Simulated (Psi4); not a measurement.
**BLYP/def2-SVPD run of CH4BFO (SMILES OCBF)**

Aim: the energy change on altering one bond length of CH4BFO at BLYP/def2-SVPD, from 2 runs. 

Program for the calculation: Psi4 1.11.

11 further runs of the same task are left out: 11 that didn't finish.

## (1) The structure to begin with

CH4BFO has 8 atoms, charge 0, and is taken as a singlet. As SMILES, `OCBF`. The coordinates come from a PBE0-D4/def2-TZVP relaxation. This is one conformer, not always the lowest.

Bond lengths: O1–C2 1.408 Å, C2–B3 1.560 Å, B3–F4 1.317 Å, O1–H5 0.959 Å, C2–H6 1.105 Å, C2–H7 1.105 Å, B3–H8 1.201 Å. Angles: O1–C2–B3 113.4°, C2–B3–F4 121.5°, O1–C2–H6 112.5°, O1–C2–H7 112.5°, B3–C2–H6 106.7°, B3–C2–H7 106.6°, C2–O1–H5 108.9°, C2–B3–H8 120.7°, F4–B3–H8 117.8°, H6–C2–H7 104.5°.

## (2) Energy and gradient at BLYP/def2-SVPD

calc.inp reads:

```
memory 1600 mb

molecule system {
  0 1
  O     -1.240500     0.762600    -0.169300
  C      0.117900     0.425000    -0.013600
  B      0.368600    -1.112000     0.076000
  F     -0.622900    -1.976700     0.007200
  H     -1.319100     1.717500    -0.217300
  H      0.563100     0.872000     0.893700
  H      0.744200     0.799800    -0.843400
  H      1.481000    -1.545400     0.210800
  symmetry c1
}

set globals {
  basis def2-SVPD
  reference rks
  puream true
  e_convergence 1e-09
  d_convergence 1e-08
  scf_type pk
  dft_radial_points 99
  dft_spherical_points 590
}

gradient('blyp')
```

Launch:

```bash
$ psi4 -n 1 calc.inp calc.out
```

calc.out, shortened:

```text
[...]
  Running in c1 symmetry.
[...]
  Nuclear repulsion =  111.226616674822623
[...]
  Multiplicity = 1
[...]
  Nalpha       = 16
  Nbeta        = 16
[...]
    Number of basis functions: 118
[...]
   @RKS iter   1:  -239.89441636563956   -1.53463e-01   7.33355e-03 ADIIS/DIIS
[...]
   @RKS iter  12:  -240.24236716493158   -8.52651e-13   1.71959e-09 DIIS
[...]
    Orbital Energies [Eh]
    ---------------------
    Doubly Occupied:
       1A    -24.313772     2A    -18.801737     3A     -9.965692
       4A     -6.597108     5A     -1.094506     6A     -0.930601
       7A     -0.624453     8A     -0.488066     9A     -0.478641
      10A     -0.417394    11A     -0.408291    12A     -0.393478
      13A     -0.389317    14A     -0.312961    15A     -0.268220
      16A     -0.241280
[...]
  @RKS Final Energy:  -240.24236716493158
   => Energetics <=
    Nuclear Repulsion Energy =            111.2266166748226226
    One-Electron Energy =                -549.9639419524957020
    Two-Electron Energy =                 228.4425991137090364
    DFT Exchange-Correlation Energy =     -29.9476410009675078
    Empirical Dispersion Energy =           0.0000000000000000
    VV10 Nonlocal Energy =                  0.0000000000000000
    Total Energy =                       -240.2423671649315793
[...]
 Multipole Moments:
 ------------------------------------------------------------------------------------
     Multipole            Electronic (a.u.)      Nuclear  (a.u.)        Total (a.u.)
 ------------------------------------------------------------------------------------
 L = 1.  Multiply by 2.5417464519 to convert [e a0] to [Debye]
 Dipole X            :         -1.7461615            2.3478028            0.6016414
 Dipole Y            :         -4.7371120            5.5750187            0.8379067
 Dipole Z            :          0.0116348            0.0164828            0.0281176
 Magnitude           :                                                    1.0319160
[...]
  -Total Gradient:
     Atom            X                  Y                   Z
    ------   -----------------  -----------------  -----------------
       1        0.012439182174     0.005564010476     0.001066287985
       2       -0.004698719501     0.007547167392    -0.000792085052
       3       -0.011158143430    -0.006393020043    -0.000919378535
       4        0.013639997586     0.011652666469     0.000954650257
       5        0.003857789194    -0.012947781319     0.000940529600
       6       -0.003796306462    -0.004090022146    -0.007371728452
       7       -0.005268641978    -0.003505701607     0.006733298680
       8       -0.004990070485     0.002193503133    -0.000609432302
[...]
```

Run time: 23 s. Hardware: 1 thread of Intel Xeon 6975P-C (Granite Rapids), shared host; peak memory 0.71 GiB.

## (3) The distorted shape: a single-point energy at BLYP/def2-SVPD

ch4bfo.json reads:

```json
{
  "schema_name": "qcschema_input",
  "schema_version": 1,
  "molecule": {
    "schema_name": "qcschema_molecule",
    "schema_version": 2,
    "symbols": ["O", "C", "B", "F", "H", "H", "H", "H"],
    "geometry": [-2.2996493, 0.89981199, -0.29272236, 0.26735467, 0.26184045, 0.001508, 0.74110901, -2.6426686, 0.17082746, -1.13255444, -4.27671478, 0.0408143, -2.49273773, 3.24560462, -0.41063749, 1.10866074, 1.10654803, 1.71605651, 1.45089014, 0.9701098, -1.56658674, 2.84324035, -3.4616759, 0.42556254],
    "molecular_charge": 0,
    "molecular_multiplicity": 1,
    "fix_symmetry": "c1",
    "fix_com": true,
    "fix_orientation": true
  },
  "driver": "energy",
  "model": {
    "method": "blyp",
    "basis": "def2-SVPD"
  },
  "keywords": {
    "puream": true,
    "e_convergence": 1e-09,
    "d_convergence": 1e-08,
    "scf_type": "pk",
    "dft_radial_points": 99,
    "dft_spherical_points": 590,
    "scf_properties": ["DIPOLE", "MULLIKEN_CHARGES", "QUADRUPOLE"]
  }
}
```

Launch:

```bash
$ psi4 --qcschema ch4bfo.json -n 1 --memory 1600MB
```

stdout, shortened:

```text
[...]
  Running in c1 symmetry.
[...]
  Nuclear repulsion =  109.863250736563131
[...]
  Multiplicity = 1
[...]
  Nalpha       = 16
  Nbeta        = 16
[...]
    Number of basis functions: 118
[...]
   @RKS iter   1:  -239.82371508157061   -1.87019e-01   7.46245e-03 ADIIS/DIIS
[...]
   @RKS iter  12:  -240.20635745277181   -2.25384e-11   5.21451e-09 DIIS
[...]
  @RKS Final Energy:  -240.20635745277181
   => Energetics <=
    Nuclear Repulsion Energy =            109.8632507365631312
    One-Electron Energy =                -547.4010946158994102
    Two-Electron Energy =                 227.1785025759308212
    DFT Exchange-Correlation Energy =     -29.8470161493663610
    Empirical Dispersion Energy =           0.0000000000000000
    VV10 Nonlocal Energy =                  0.0000000000000000
    Total Energy =                       -240.2063574527718117
[...]
 Multipole Moments:
 ------------------------------------------------------------------------------------
     Multipole            Electronic (a.u.)      Nuclear  (a.u.)        Total (a.u.)
 ------------------------------------------------------------------------------------
 L = 1.  Multiply by 2.5417464519 to convert [e a0] to [Debye]
 Dipole X            :         20.9866218          -20.3704578            0.6161640
 Dipole Y            :         41.9293689          -41.0736508            0.8557181
 Dipole Z            :          0.9757488           -0.9468701            0.0288787
 Magnitude           :                                                    1.0548675
 L = 2.  Multiply by 1.3450342976 to convert [e a0^2] to [Debye ang]
 Quadrupole XX       :        -95.0311881           74.6582631          -20.3729250
 Quadrupole XY       :         -4.2225231            2.3674842           -1.8550389
[...]
  Mulliken Charges: (a.u.)
   Center  Symbol    Alpha    Beta     Spin     Total
       1     O     4.24689  4.24689  0.00000 -0.49378
       2     C     2.61221  2.61221  0.00000  0.77558
       3     B     2.60139  2.60139  0.00000 -0.20277
       4     F     4.68173  4.68173  0.00000 -0.36346
       5     H     0.36408  0.36408  0.00000  0.27184
       6     H     0.60658  0.60658  0.00000 -0.21317
       7     H     0.60653  0.60653  0.00000 -0.21307
       8     H     0.28059  0.28059  0.00000  0.43883
   Total alpha = 16.00000, Total beta = 16.00000, Total charge =  0.00000
[...]
```

The result, in JSON:

```text
{
 "driver": "energy",
 "model": {
  "method": "blyp",
  "basis": "def2-SVPD"
 },
 "success": true,
 "return_result": -240.2063574527718,
 "properties": {
  "calcinfo_nbasis": 118,
  "calcinfo_nmo": 118,
  "calcinfo_nalpha": 16,
  "calcinfo_nbeta": 16,
  "calcinfo_natom": 8,
  "nuclear_repulsion_energy": 109.86325073656313,
  "return_energy": -240.2063574527718,
  "scf_one_electron_energy": -547.4010946158994,
  "scf_two_electron_energy": 227.17850257593082,
  "scf_xc_energy": -29.84701614936636,
  "scf_dipole_moment": [0.616163993837624, 0.8557180525967496, 0.028878722530615297],
  "scf_total_energy": -240.2063574527718,
  "scf_iterations": 12
 }
}
```

Wall time 18 s (1 thread of Intel Xeon 6975P-C (Granite Rapids), shared host); peak memory 0.71 GiB.

## (4) Summary of results

Level: BLYP/def2-SVPD.

| quantity | value |
| --- | --- |
| first shape: total energy | -240.24237 Eh |
| first shape: dipole moment | 2.62 D |
| first shape: HOMO energy | -6.57 eV |
| first shape: LUMO energy | -1.52 eV |
| first shape: HOMO–LUMO gap | 5.04 eV |
| first shape: largest force on an atom | 0.924 eV/Å |
| distorted shape: total energy | -240.20636 Eh |
| distorted shape: dipole moment | 2.68 D |
| distorted shape: HOMO energy | -6.36 eV |
| distorted shape: LUMO energy | -1.90 eV |
| distorted shape: HOMO–LUMO gap | 4.46 eV |
| energy change with the O1–H5 bond stretched from 0.959 to 1.247 Å | 0.980 eV |

What this shows: With the O1–H5 bond stretched from 0.959 to 1.247 Å the energy rises by 0.98 eV (22.6 kcal/mol). The first shape isn't relaxed at this level, so the change isn't measured from a minimum. The largest force (first shape) is 0.92 eV/Å: the shape isn't a stationary point for this species at this level.
